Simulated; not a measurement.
# V3S: a trial structure relaxed, part 2 of 3

Aim: relax V3S from this start, ReO3 type (Pm-3m, No. 221), and see where it ends.

DFT PBE, scalar-relativistic, plane waves, PAW. Earlier steps stand in the parts before.

### Step 3. Coarse relaxation

File input.yaml:

```yaml
crystal:
  lattice:
    - [3.8352771551, 0.0, 0.0]
    - [0.0, 3.8352771551, 0.0]
    - [0.0, 0.0, 3.8352771551]
  atoms:
    - { symbol: V, position: [0.5, 0.0, 0.0] }
    - { symbol: V, position: [0.0, 0.5, 0.0] }
    - { symbol: V, position: [0.0, 0.0, 0.5] }
    - { symbol: S, position: [0.0, 0.0, 0.0] }
basis:
  ecutwfc: 420
kpoints:
  mp_grid: { grid: [4, 4, 4] }
hamiltonian:
  xc: pbe
scf:
  occupations: { method: gaussian, width: 0.1 }
  lower_state_search: "off"
output:
  forces: true
  stress: true
  eigenvalues: true
relax:
  adjacent_minimum: "off"
  f_tol: 0.04
  max_steps: 70
  cell: { stress_tol: 0.4 }
```

Run with:

```bash
> dft run input.yaml --threads 1 --pin off --max-ram 2560MiB --backend cpu --events-out ev --progress --plain --runs-dir out
```

Log:

```text
Warning: RAYON_NUM_THREADS=1 ignored (pool sized by the plan → 1); use --threads N
Engine: dft, aarch64-unknown-linux-gnu
Pseudopotentials: kind: paw
Pseudopotential: V, paw, valence charge 13, recommended cutoff 420 eV (normal), V.paw
Pseudopotential: S, paw, valence charge 6, recommended cutoff 420 eV (normal), S.paw
Functional definition: PBE
  parameter kappa = 0.804
  parameter beta = 0.06672455060314922
  exchange = pbe_x(kappa = kappa, mu = beta*pi^2/3)
  correlation = pbe_c(beta = beta)
Crystal: 4 atoms, lattice volume = 56.414 Å³
Basis set: ecut = 420 eV, 1141 PW (Γ), exchange–correlation on 54×54×54 points (8 copies of the dense FFT grid, shifted against one another)
Bands: 27, of which v1, the nominal top of the filled ones, is band 23 counted from 1 (22 counted from 0)
Symmetry: 48 space group operations
Space group: Pm-3m (ITA 221), of the structure as read, at distance tolerance 3.8e-5 Å
k-points: 10 of 64
Non-local potential: V, projectors of the file, l = 0: 3, l = 1: 2, l = 2: 3, l = 3: 1
Non-local potential: S, projectors of the file, l = 0: 2, l = 1: 2, l = 2: 2
PAW form: soft (Blöchl's): semilocal exchange-correlation on the pseudo side does not see the compensation charge
PAW one-centre angular grid: V, 590 points (default); XC on 64 Gauss nodes
PAW one-centre angular grid: S, 110 points (default); XC on 64 Gauss nodes
Initial density: superposition of atomic densities (neutral atoms: chi_scale 0, normalization atom), corrected by the library's trained network
Initial wavefunctions: pseudopotential atomic-orbital guess
Functional: x = pbe(κ = 0.804, μ = 0.2195149727645171), c = pbe(β = 0.06672455060314922)
SCF iter   1: F=—  HF=-9631.393058 eV  |F-HF|=—  |Δ(HF+E_count)|=         —  Δρ=1.89e-2  dr2=1.43e-1  ethr=1.77e-3  ⟨swp⟩=5.1  Hψ=1061  notcnv=0
preconditioner: auto → Kerker (q_TF=auto, 2.627 Å⁻¹)  [metal: Δε(μ)=0.094 eV  Ē_g=5.295 eV  σ=0.100 eV  W_gap=0.43  n_scr=18 (ndim 8)  ℏωp=22.7 eV  f_vac=0.000  D(μ)=7.20/eV (n_scr^D=92)]
SCF iter   2: F=—  HF=-9631.360697 eV  |F-HF|=—  |Δ(HF+E_count)|=   3.24e-2  Δρ=1.04e-2  dr2=4.90e-2  ethr=3.19e-4  ⟨swp⟩=2.0  Hψ=374  notcnv=0
preconditioner: auto → Resta (q_TF=auto, 2.627 Å⁻¹)  ε∞=19.4  [insulator: Δε(μ)=0.111 eV  Ē_g=5.284 eV  σ=0.100 eV  W_gap=0.52  n_scr=18 (ndim 8)  ℏωp=22.7 eV  f_vac=0.000  D(μ)=7.26/eV (n_scr^D=92)  ε∞_Penn≈19.4]
SCF iter   3: F=—  HF=-9631.354915 eV  |F-HF|=—  |Δ(HF+E_count)|=   5.78e-3  Δρ=2.01e-3  dr2=4.04e-3  ethr=1.09e-4  ⟨swp⟩=2.0  Hψ=384  notcnv=0
SCF iter   4: F=—  HF=-9631.354302 eV  |F-HF|=—  |Δ(HF+E_count)|=   6.13e-4  Δρ=9.91e-4  dr2=9.05e-4  ethr=8.99e-6  ⟨swp⟩=2.0  Hψ=335  notcnv=0
SCF iter   5: F=—  HF=-9631.354221 eV  |F-HF|=—  |Δ(HF+E_count)|=   8.09e-5  Δρ=2.70e-4  dr2=4.50e-5  ethr=2.01e-6  ⟨swp⟩=2.3  Hψ=342  notcnv=0
SCF iter   6: F=—  HF=-9631.354329 eV  |F-HF|=—  |Δ(HF+E_count)|=   1.08e-4  Δρ=7.99e-5  dr2=2.82e-6  ethr=1.00e-7  ⟨swp⟩=2.0  Hψ=369  notcnv=0
SCF iter   7: F=—  HF=-9631.354332 eV  |F-HF|=—  |Δ(HF+E_count)|=   3.01e-6  Δρ=1.98e-5  dr2=1.37e-7  ethr=6.28e-9  ⟨swp⟩=2.0  Hψ=343  notcnv=0
SCF iter   8: F=-9631.354333 eV  HF=-9631.354333 eV  |F-HF|=3.26e-10  |Δ(HF+E_count)|=   1.36e-7  Δρ=5.83e-6  dr2=8.35e-9  ethr=2.22e-10  ⟨swp⟩=4.0  Hψ=876  notcnv=0
SCF 1 converged in 8 iterations: F = -9631.354333 eV  dr2 = 8.35e-9
relax step   1: F+E_penalty+E_count = -9631.35433256 eV  Δ(F+E_penalty+E_count) = +0.000e0 eV  max|allowed force component| = 1.716e-29 eV/Å  Δτ_max = 0.0000 Å  P = +78.687 GPa  Ω = 56.414 Å³  (8 SCF iters, dr2 threshold 1.00e-7 eV, accepted)
Crystal: 4 atoms, lattice volume = 65.074 Å³
Basis set: ecut = 420 eV, 1309 PW (Γ), exchange–correlation on 54×54×54 points (8 copies of the dense FFT grid, shifted against one another)
Initial density: handed on by an earlier stage of this run
Initial wavefunctions: those handed on with the density
iter 1 solved again at ethr=1.53e-3 eV; its pass at ethr=3.10e-3 eV (dr2=6.89e-1 eV) is discarded
SCF iter   1: F=—  HF=-9634.486018 eV  |F-HF|=—  |Δ(HF+E_count)|=         —  Δρ=2.34e-2  dr2=6.98e-1  ethr=1.53e-3  ⟨swp⟩=1.0  Hψ=1452  notcnv=0
preconditioner: auto → LDOS  [metal: Δε(μ)=0.044 eV  Ē_g=4.632 eV  σ=0.100 eV  W_gap=0.24  n_scr=18 (ndim 8)  ℏωp=21.1 eV  f_vac=0.022  D(μ)=11.25/eV (n_scr^D=178)  β→1.0]
SCF iter   2: F=—  HF=-9634.328321 eV  |F-HF|=—  |Δ(HF+E_count)|=   1.58e-1  Δρ=2.01e-2  dr2=1.14e-1  ethr=1.53e-3  ⟨swp⟩=2.1  Hψ=420  notcnv=0
preconditioner: auto → Kerker (q_TF=auto, 2.566 Å⁻¹)  [metal: Δε(μ)=0.078 eV  Ē_g=4.847 eV  σ=0.100 eV  W_gap=0.39  n_scr=18 (ndim 8)  ℏωp=21.1 eV  f_vac=0.009  D(μ)=9.22/eV (n_scr^D=146)  β→0.5]
SCF iter   3: F=—  HF=-9634.303878 eV  |F-HF|=—  |Δ(HF+E_count)|=   2.44e-2  Δρ=6.48e-3  dr2=3.08e-2  ethr=2.54e-4  ⟨swp⟩=2.6  Hψ=579  notcnv=0
SCF iter   4: F=—  HF=-9634.298744 eV  |F-HF|=—  |Δ(HF+E_count)|=   5.13e-3  Δρ=2.58e-3  dr2=7.20e-3  ethr=6.84e-5  ⟨swp⟩=2.0  Hψ=374  notcnv=0
SCF iter   5: F=—  HF=-9634.297432 eV  |F-HF|=—  |Δ(HF+E_count)|=   1.31e-3  Δρ=8.77e-4  dr2=9.59e-4  ethr=1.60e-5  ⟨swp⟩=2.0  Hψ=355  notcnv=0
SCF iter   6: F=—  HF=-9634.297295 eV  |F-HF|=—  |Δ(HF+E_count)|=   1.37e-4  Δρ=2.57e-4  dr2=7.00e-5  ethr=2.13e-6  ⟨swp⟩=2.0  Hψ=337  notcnv=0
SCF iter   7: F=—  HF=-9634.297611 eV  |F-HF|=—  |Δ(HF+E_count)|=   3.17e-4  Δρ=7.39e-5  dr2=4.86e-6  ethr=1.56e-7  ⟨swp⟩=2.6  Hψ=379  notcnv=0
SCF iter   8: F=-9634.297615 eV  HF=-9634.297615 eV  |F-HF|=1.50e-7  |Δ(HF+E_count)|=   3.45e-6  Δρ=2.52e-5  dr2=3.99e-7  ethr=8.89e-10  ⟨swp⟩=3.2  Hψ=1020  notcnv=0
SCF 2 converged in 8 iterations: F = -9634.297615 eV  dr2 = 3.99e-7
relax step   2: F+E_penalty+E_count = -9634.29761494 eV  Δ(F+E_penalty+E_count) = -2.943e0 eV  max|allowed force component| = 9.595e-30 eV/Å  Δτ_max = 0.0000 Å  P = +34.736 GPa  Ω = 65.074 Å³  energy of the carried Pulay correction = -4.844e-3 eV  (8 SCF iters, dr2 threshold 4.00e-7 eV, accepted)
Crystal: 4 atoms, lattice volume = 74.019 Å³
Basis set: ecut = 420 eV, 1419 PW (Γ), exchange–correlation on 54×54×54 points (8 copies of the dense FFT grid, shifted against one another)
iter 1 solved again at ethr=9.55e-4 eV; its pass at ethr=3.10e-3 eV (dr2=4.30e-1 eV) is discarded
SCF iter   1: F=—  HF=-9635.570141 eV  |F-HF|=—  |Δ(HF+E_count)|=         —  Δρ=1.79e-2  dr2=4.33e-1  ethr=9.55e-4  ⟨swp⟩=1.0  Hψ=1419  notcnv=0
preconditioner: auto → LDOS  [metal: Δε(μ)=0.039 eV  Ē_g=4.348 eV  σ=0.100 eV  W_gap=0.21  n_scr=18 (ndim 8)  ℏωp=19.8 eV  f_vac=0.028  D(μ)=11.68/eV (n_scr^D=178)  β→1.0]
SCF iter   2: F=—  HF=-9635.472404 eV  |F-HF|=—  |Δ(HF+E_count)|=   9.77e-2  Δρ=1.55e-2  dr2=7.14e-2  ethr=9.55e-4  ⟨swp⟩=2.2  Hψ=421  notcnv=0
SCF iter   3: F=—  HF=-9635.458145 eV  |F-HF|=—  |Δ(HF+E_count)|=   1.43e-2  Δρ=5.69e-3  dr2=1.86e-2  ethr=1.59e-4  ⟨swp⟩=3.0  Hψ=598  notcnv=0
SCF iter   4: F=—  HF=-9635.454790 eV  |F-HF|=—  |Δ(HF+E_count)|=   3.35e-3  Δρ=2.19e-3  dr2=4.25e-3  ethr=4.13e-5  ⟨swp⟩=2.0  Hψ=302  notcnv=0
SCF iter   5: F=—  HF=-9635.453607 eV  |F-HF|=—  |Δ(HF+E_count)|=   1.18e-3  Δρ=4.72e-4  dr2=2.60e-4  ethr=9.43e-6  ⟨swp⟩=2.1  Hψ=370  notcnv=0
SCF iter   6: F=—  HF=-9635.454032 eV  |F-HF|=—  |Δ(HF+E_count)|=   4.25e-4  Δρ=1.32e-4  dr2=1.07e-5  ethr=5.78e-7  ⟨swp⟩=2.0  Hψ=383  notcnv=0
SCF iter   7: F=-9635.454030 eV  HF=-9635.454030 eV  |F-HF|=1.86e-7  |Δ(HF+E_count)|=   2.43e-6  Δρ=1.82e-5  dr2=3.34e-7  ethr=8.89e-10  ⟨swp⟩=4.7  Hψ=1297  notcnv=0
SCF 3 converged in 7 iterations: F = -9635.454030 eV  dr2 = 3.34e-7
relax step   3: F+E_penalty+E_count = -9635.45402978 eV  Δ(F+E_penalty+E_count) = -1.156e0 eV  max|allowed force component| = 5.476e-30 eV/Å  Δτ_max = 0.0000 Å  P = +9.155 GPa  Ω = 74.019 Å³  energy of the carried Pulay correction = -9.179e-3 eV  (7 SCF iters, dr2 threshold 4.00e-7 eV, accepted)
Crystal: 4 atoms, lattice volume = 78.947 Å³
Basis set: ecut = 420 eV, 1551 PW (Γ), exchange–correlation on 54×54×54 points (8 copies of the dense FFT grid, shifted against one another)
iter 1 solved again at ethr=1.80e-4 eV; its pass at ethr=3.10e-3 eV (dr2=8.10e-2 eV) is discarded
SCF iter   1: F=—  HF=-9635.604161 eV  |F-HF|=—  |Δ(HF+E_count)|=         —  Δρ=7.82e-3  dr2=8.17e-2  ethr=1.80e-4  ⟨swp⟩=1.0  Hψ=1378  notcnv=0
preconditioner: auto → LDOS  [metal: Δε(μ)=0.033 eV  Ē_g=4.301 eV  σ=0.100 eV  W_gap=0.19  n_scr=18 (ndim 8)  ℏωp=19.2 eV  f_vac=0.028  D(μ)=11.40/eV (n_scr^D=178)  β→1.0]
SCF iter   2: F=—  HF=-9635.585333 eV  |F-HF|=—  |Δ(HF+E_count)|=   1.88e-2  Δρ=6.68e-3  dr2=1.37e-2  ethr=1.80e-4  ⟨swp⟩=2.0  Hψ=380  notcnv=0
SCF iter   3: F=—  HF=-9635.582686 eV  |F-HF|=—  |Δ(HF+E_count)|=   2.65e-3  Δρ=2.53e-3  dr2=3.79e-3  ethr=3.04e-5  ⟨swp⟩=2.0  Hψ=497  notcnv=0
SCF iter   4: F=—  HF=-9635.581980 eV  |F-HF|=—  |Δ(HF+E_count)|=   7.06e-4  Δρ=9.25e-4  dr2=7.66e-4  ethr=8.43e-6  ⟨swp⟩=1.9  Hψ=309  notcnv=0
SCF iter   5: F=—  HF=-9635.581772 eV  |F-HF|=—  |Δ(HF+E_count)|=   2.08e-4  Δρ=1.77e-4  dr2=3.56e-5  ethr=1.70e-6  ⟨swp⟩=2.0  Hψ=377  notcnv=0
SCF iter   6: F=—  HF=-9635.582409 eV  |F-HF|=—  |Δ(HF+E_count)|=   6.37e-4  Δρ=5.07e-5  dr2=1.28e-6  ethr=7.92e-8  ⟨swp⟩=2.1  Hψ=402  notcnv=0
SCF iter   7: F=-9635.582408 eV  HF=-9635.582408 eV  |F-HF|=1.01e-8  |Δ(HF+E_count)|=   3.05e-7  Δρ=9.76e-6  dr2=4.97e-8  ethr=8.89e-10  ⟨swp⟩=6.0  Hψ=1097  notcnv=0
SCF 4 converged in 7 iterations: F = -9635.582408 eV  dr2 = 4.97e-8
relax step   4: F+E_penalty+E_count = -9635.58240833 eV  Δ(F+E_penalty+E_count) = -1.284e-1 eV  max|allowed force component| = 6.508e-30 eV/Å  Δτ_max = 0.0000 Å  P = -0.270 GPa  Ω = 78.947 Å³  energy of the carried Pulay correction = -1.133e-2 eV  (7 SCF iters, dr2 threshold 4.00e-7 eV, accepted)
Basis set: ecut = 420 eV, 1551 PW (Γ), exchange–correlation on 60×60×60 points (8 copies of the dense FFT grid, shifted against one another)
Initial wavefunctions: pseudopotential atomic-orbital guess (no wavefunctions were taken with the density)
iter 1 solved again at ethr=9.36e-7 eV; its pass at ethr=3.10e-3 eV (dr2=4.21e-4 eV) is discarded
SCF iter   1: F=—  HF=-9635.677735 eV  |F-HF|=—  |Δ(HF+E_count)|=         —  Δρ=1.34e-3  dr2=2.59e-4  ethr=9.36e-7  ⟨swp⟩=3.0  Hψ=1702  notcnv=0
preconditioner: auto → LDOS  [metal: Δε(μ)=0.027 eV  Ē_g=4.432 eV  σ=0.100 eV  W_gap=0.15  n_scr=18 (ndim 8)  ℏωp=19.2 eV  f_vac=0.023  D(μ)=11.11/eV (n_scr^D=170)  β→1.0]
SCF iter   2: F=—  HF=-9635.679074 eV  |F-HF|=—  |Δ(HF+E_count)|=   1.34e-3  Δρ=2.61e-3  dr2=4.65e-3  ethr=5.75e-7  ⟨swp⟩=3.0  Hψ=604  notcnv=0
SCF iter   3: F=—  HF=-9635.677974 eV  |F-HF|=—  |Δ(HF+E_count)|=   1.10e-3  Δρ=4.69e-4  dr2=1.96e-4  ethr=5.75e-7  ⟨swp⟩=2.4  Hψ=519  notcnv=0
SCF iter   4: F=—  HF=-9635.677966 eV  |F-HF|=—  |Δ(HF+E_count)|=   7.75e-6  Δρ=2.96e-4  dr2=5.34e-5  ethr=4.35e-7  ⟨swp⟩=2.1  Hψ=365  notcnv=0
SCF iter   5: F=—  HF=-9635.678176 eV  |F-HF|=—  |Δ(HF+E_count)|=   2.10e-4  Δρ=9.42e-5  dr2=4.89e-6  ethr=1.19e-7  ⟨swp⟩=2.0  Hψ=340  notcnv=0
SCF iter   6: F=—  HF=-9635.678171 eV  |F-HF|=—  |Δ(HF+E_count)|=   5.18e-6  Δρ=7.69e-6  dr2=2.56e-8  ethr=1.09e-8  ⟨swp⟩=2.0  Hψ=360  notcnv=0
SCF iter   7: F=—  HF=-9635.678167 eV  |F-HF|=—  |Δ(HF+E_count)|=   3.34e-6  Δρ=2.02e-6  dr2=1.05e-9  ethr=5.69e-12  ⟨swp⟩=2.9  Hψ=1145  notcnv=0
SCF iter   8: F=-9635.678167 eV  HF=-9635.678167 eV  |F-HF|=3.64e-11  |Δ(HF+E_count)|=   4.14e-9  Δρ=2.51e-7  dr2=2.06e-11  ethr=2.33e-12  ⟨swp⟩=2.9  Hψ=879  notcnv=0
SCF 5 converged in 8 iterations: F = -9635.678167 eV  dr2 = 2.06e-11
relax step   5: F+E_penalty+E_count = -9635.67816741 eV  Δ(F+E_penalty+E_count) = -9.576e-2 eV  max|allowed force component| = 2.993e-29 eV/Å  Δτ_max = 0.0000 Å  P = +1.847 GPa  Ω = 78.947 Å³  stress off target by 1.85e0 GPa  SCF on the basis re-selected at this cell (its energy is not comparable with the rows above)  (8 SCF iters)
basis re-selected at this cell: Δ(F+E_penalty+E_count) = -9.576e-2 eV, ΔP = +2.117 GPa vs the last step (what re-selecting the basis moved, of the pressure what is left beyond the Pulay correction that the steps carried, after the strain that the cell walked since its last selection, with what the two solves' SCF thresholds leave and, on support functions, any second-order correction that the steps lacked; it is no measure of the basis error at this ecutwfc). The dense FFT grid was sized anew with the basis: this SCF ran on 30×30×30 points, the steps before it on 27×27×27, so part of this shift can come from that change (see relax.cell in the input reference). This SCF's stress stands 1.85e0 GPa from its target on what of the cell is left free (relax.cell.stress_tol is 4.00e-1 GPa) and its largest allowed force component is 2.99e-29 eV/Å (relax.f_tol is 4.00e-2 eV/Å): not within both, so this SCF does not close the relaxation
Crystal: 4 atoms, lattice volume = 80.080 Å³
iter 1 solved again at ethr=8.02e-6 eV; its pass at ethr=3.10e-3 eV (dr2=3.61e-3 eV) is discarded
SCF iter   1: F=—  HF=-9635.686027 eV  |F-HF|=—  |Δ(HF+E_count)|=         —  Δρ=1.65e-3  dr2=3.47e-3  ethr=8.02e-6  ⟨swp⟩=1.0  Hψ=1359  notcnv=0
preconditioner: auto → LDOS  [metal: Δε(μ)=0.021 eV  Ē_g=4.385 eV  σ=0.100 eV  W_gap=0.12  n_scr=18 (ndim 8)  ℏωp=19.0 eV  f_vac=0.026  D(μ)=11.29/eV (n_scr^D=178)  β→1.0]
SCF iter   2: F=—  HF=-9635.685209 eV  |F-HF|=—  |Δ(HF+E_count)|=   8.19e-4  Δρ=1.29e-3  dr2=4.33e-4  ethr=7.72e-6  ⟨swp⟩=2.0  Hψ=380  notcnv=0
SCF iter   3: F=—  HF=-9635.685118 eV  |F-HF|=—  |Δ(HF+E_count)|=   9.09e-5  Δρ=4.41e-4  dr2=1.15e-4  ethr=9.63e-7  ⟨swp⟩=2.0  Hψ=497  notcnv=0
SCF iter   4: F=—  HF=-9635.685302 eV  |F-HF|=—  |Δ(HF+E_count)|=   1.84e-4  Δρ=1.31e-4  dr2=1.52e-5  ethr=2.55e-7  ⟨swp⟩=2.3  Hψ=322  notcnv=0
SCF iter   5: F=—  HF=-9635.685298 eV  |F-HF|=—  |Δ(HF+E_count)|=   3.32e-6  Δρ=2.37e-5  dr2=5.61e-7  ethr=3.37e-8  ⟨swp⟩=2.0  Hψ=375  notcnv=0
SCF iter   6: F=-9635.685298 eV  HF=-9635.685298 eV  |F-HF|=2.06e-9  |Δ(HF+E_count)|=   4.81e-8  Δρ=4.91e-6  dr2=1.34e-8  ethr=8.89e-10  ⟨swp⟩=5.7  Hψ=1058  notcnv=0
SCF 6 converged in 6 iterations: F = -9635.685298 eV  dr2 = 1.34e-8
relax step   6: F+E_penalty+E_count = -9635.68529823 eV  Δ(F+E_penalty+E_count) = -7.131e-3 eV  max|allowed force component| = 1.933e-29 eV/Å  Δτ_max = 0.0000 Å  P = +0.283 GPa  Ω = 80.080 Å³  energy of the carried Pulay correction = -3.272e-4 eV  (6 SCF iters, dr2 threshold 4.00e-7 eV, accepted)
iter 1 solved again at ethr=1.51e-7 eV; its pass at ethr=3.10e-3 eV (dr2=6.79e-5 eV) is discarded
SCF iter   1: F=—  HF=-9635.685342 eV  |F-HF|=—  |Δ(HF+E_count)|=         —  Δρ=5.68e-5  dr2=1.26e-7  ethr=1.51e-7  ⟨swp⟩=3.9  Hψ=1795  notcnv=0
preconditioner: auto → LDOS  [metal: Δε(μ)=0.025 eV  Ē_g=4.404 eV  σ=0.100 eV  W_gap=0.14  n_scr=18 (ndim 8)  ℏωp=19.0 eV  f_vac=0.026  D(μ)=11.29/eV (n_scr^D=178)  β→1.0]
SCF iter   2: F=—  HF=-9635.685585 eV  |F-HF|=—  |Δ(HF+E_count)|=   2.44e-4  Δρ=1.38e-5  dr2=7.10e-8  ethr=2.81e-10  ⟨swp⟩=2.6  Hψ=529  notcnv=0
SCF iter   3: F=—  HF=-9635.685585 eV  |F-HF|=—  |Δ(HF+E_count)|=   2.70e-8  Δρ=4.25e-6  dr2=4.50e-9  ethr=1.58e-10  ⟨swp⟩=2.0  Hψ=503  notcnv=0
SCF iter   4: F=-9635.685585 eV  HF=-9635.685585 eV  |F-HF|=3.91e-10  |Δ(HF+E_count)|=   9.50e-9  Δρ=7.70e-7  dr2=1.95e-10  ethr=5.69e-12  ⟨swp⟩=4.0  Hψ=875  notcnv=0
SCF 7 converged in 4 iterations: F = -9635.685585 eV  dr2 = 1.95e-10
relax step   7: F+E_penalty+E_count = -9635.68558532 eV  Δ(F+E_penalty+E_count) = -2.871e-4 eV  max|allowed force component| = 6.179e-30 eV/Å  Δτ_max = 0.0000 Å  P = +0.274 GPa  Ω = 80.080 Å³  stress off target by 2.74e-1 GPa  SCF on the basis re-selected at this cell (its energy is not comparable with the rows above)  (4 SCF iters)
basis re-selected at this cell: Δ(F+E_penalty+E_count) = -2.871e-4 eV, ΔP = -0.008 GPa vs the last step (what re-selecting the basis moved, of the pressure what is left beyond the Pulay correction that the steps carried, after the strain that the cell walked since its last selection, with what the two solves' SCF thresholds leave and, on support functions, any second-order correction that the steps lacked; it is no measure of the basis error at this ecutwfc). This SCF's stress stands 2.74e-1 GPa from its target on what of the cell is left free (relax.cell.stress_tol is 4.00e-1 GPa) and its largest allowed force component is 6.18e-30 eV/Å (relax.f_tol is 4.00e-2 eV/Å): within both
SCF converged after 4 iterations
Free energy (F): -9635.685585 eV
Harris-Foulkes:  -9635.685585 eV  (|F-HF|=3.91e-10)
Internal energy: -9635.629120 eV  (E = F + TS)
E sigma→0 (E₀):  -9635.657353 eV
Entropy (-TS):   -0.056465 eV (-14.116 meV/atom)
Fermi energy:    9.303352 eV
--- Per-component energies (eV) ---
  E_band       = -735.094489
  E_kinetic    = 1117.513067
  E_local      = -4608.308111  (includes V_loc(G=0)·N_el)
  E_nonlocal   = -103.109170
  E_hartree    = 2020.675691
  E_xc         = -485.276727
  E_vxc        = -579.335715  (∫ρ·V_xc dr)
  E_paw        = -3942.012055  (= ΣΔE_a)
  E_vpaw       = -603.207236  (= ΣTr[D̂ρ^β])
  E_aug_tail   = 0.000831  (compensation charges beyond the density's cutoff)
  E_ewald      = -3635.112646
  E_smearing   = -0.056465  (= −TS)
  E_closure    = -0.000000  (closes the sum)
  Σ components = -9635.685585   (vs F -9635.685585, Δ=0.00e0)
--- Forces (eV/Å), atoms counted from 1 ---
  atom   1  V     -0.00000000     0.00000000    -0.00000000
  atom   2  V      0.00000000     0.00000000     0.00000000
  atom   3  V     -0.00000000     0.00000000    -0.00000000
  atom   4  S      0.00000000    -0.00000000    -0.00000000
  max |Σ_I F_I| component: 8.94e-30 eV/Å
--- Stress (GPa, compression-positive) ---
        0.274453      -0.000000      -0.000000
       -0.000000       0.274453       0.000000
       -0.000000       0.000000       0.274453
  P = ⅓ Tr σ = 0.2745 GPa (2.745 kbar)
--- Band table (eV; the first three rows and the last of 10) ---
  k-point 0: bands = ["-55.0116", "-54.9700", "-54.9700", "-28.9856", "-28.9856", "-28.9856", "-28.8372", "-28.8372", "-28.8372", "-28.7848", "-28.7848", "-28.7848", "-6.6737", "4.6595", "4.6595", "4.6595", "6.0401", "7.1409", "7.1409", "7.1409", "8.1873", "8.1873", "9.1796", "9.1796", "10.1732", "10.1732", "10.1732"]
  k-point 1: bands = ["-55.0063", "-54.9752", "-54.9700", "-28.9712", "-28.9712", "-28.9629", "-28.8419", "-28.8419", "-28.8380", "-28.8163", "-28.7947", "-28.7947", "-6.4196", "3.2495", "4.3763", "4.3763", "6.5758", "7.2211", "7.6359", "7.6359", "8.2337", "8.5425", "9.1940", "9.7693", "10.0486", "10.1398", "10.1398"]
  k-point 2: bands = ["-54.9977", "-54.9835", "-54.9700", "-28.9532", "-28.9532", "-28.9204", "-28.8675", "-28.8512", "-28.8512", "-28.8389", "-28.8036", "-28.8036", "-6.1351", "2.2073", "4.1557", "4.1557", "7.3085", "7.5879", "7.7551", "8.0787", "8.0787", "9.0974", "9.1873", "9.5839", "9.9170", "10.1547", "10.1547"]
  k-point 9: bands = ["-54.9834", "-54.9834", "-54.9834", "-29.1510", "-28.9248", "-28.9248", "-28.9248", "-28.8015", "-28.8015", "-28.7801", "-28.7801", "-28.7801", "-4.9410", "1.7737", "1.7737", "1.7737", "7.9282", "9.1318", "9.1318", "9.1318", "9.1371", "9.1371", "9.1371", "10.2059", "10.2059", "10.2059", "10.5083"]
--- Relaxed structure (5 steps of the walk, 5 accepted, 2 SCFs on fresh bases) ---
  F+E_penalty+E_count = -9635.68558532 eV   max|allowed force component| = 6.179e-30 eV/Å   (the final SCF, on the basis selected at the relaxed cell)
  cell:  # Å, volume = 80.0799 Å³
    - [4.310303609149287, -5.076630962783229e-33, -1.2197556314452493e-33]
    - [-9.18528151080933e-33, 4.310303609149288, 0.0]
    - [-2.7604995869550378e-33, -7.703719777548943e-34, 4.310303609149288]
  atoms:
    - { symbol: V, position: [0.49999999999999994, -1.3730988606095127e-36, 5.230852802231395e-37] }
    - { symbol: V, position: [-4.446224881872973e-36, 0.5, 1.427229872811133e-48] }
    - { symbol: V, position: [-5.492395442339265e-36, 4.380839221859711e-36, 0.5] }
    - { symbol: S, position: [-2.615426401057123e-36, -1.1115562204724222e-36, -5.230852802259824e-37] }
```

Run time: 10 s. Hardware: 1 thread of Arm Neoverse V2, shared host; peak memory 0.33 GiB.

Relaxation path:

```csv
step,energy from step 1 (eV/cell),largest force component (eV/Å),pressure (GPa),volume (Å³)
1,0.0000,0.0000,78.69,56.41
2,-2.9433,0.0000,34.74,65.07
3,-4.0997,0.0000,9.16,74.02
4,-4.2281,0.0000,-0.27,78.95
5,-4.3238,0.0000,1.85,78.95
6,-4.3310,0.0000,0.28,80.08
7,-4.3313,0.0000,0.27,80.08
```

Step 1 is the start. Steps 5, 7 each repeat the geometry before them on a plane-wave basis chosen anew, so the energy can jump there without any move.

|  | before | after | change |
| --- | --- | --- | --- |
| a (Å) | 3.835 | 4.310 | +12.4 % |
| b (Å) | 3.835 | 4.310 | +12.4 % |
| c (Å) | 3.835 | 4.310 | +12.4 % |
| volume (Å³/atom) | 14.10 | 20.02 | +41.9 % |
| shortest distance (Å) | 1.918 | 2.155 | +12.4 % |
| space group (0.01 Å) | Pm-3m | Pm-3m | same |

Forces and stress were held to the start's 48 operations: a distortion of lower symmetry was not tested.

[end of part 2 of 3]
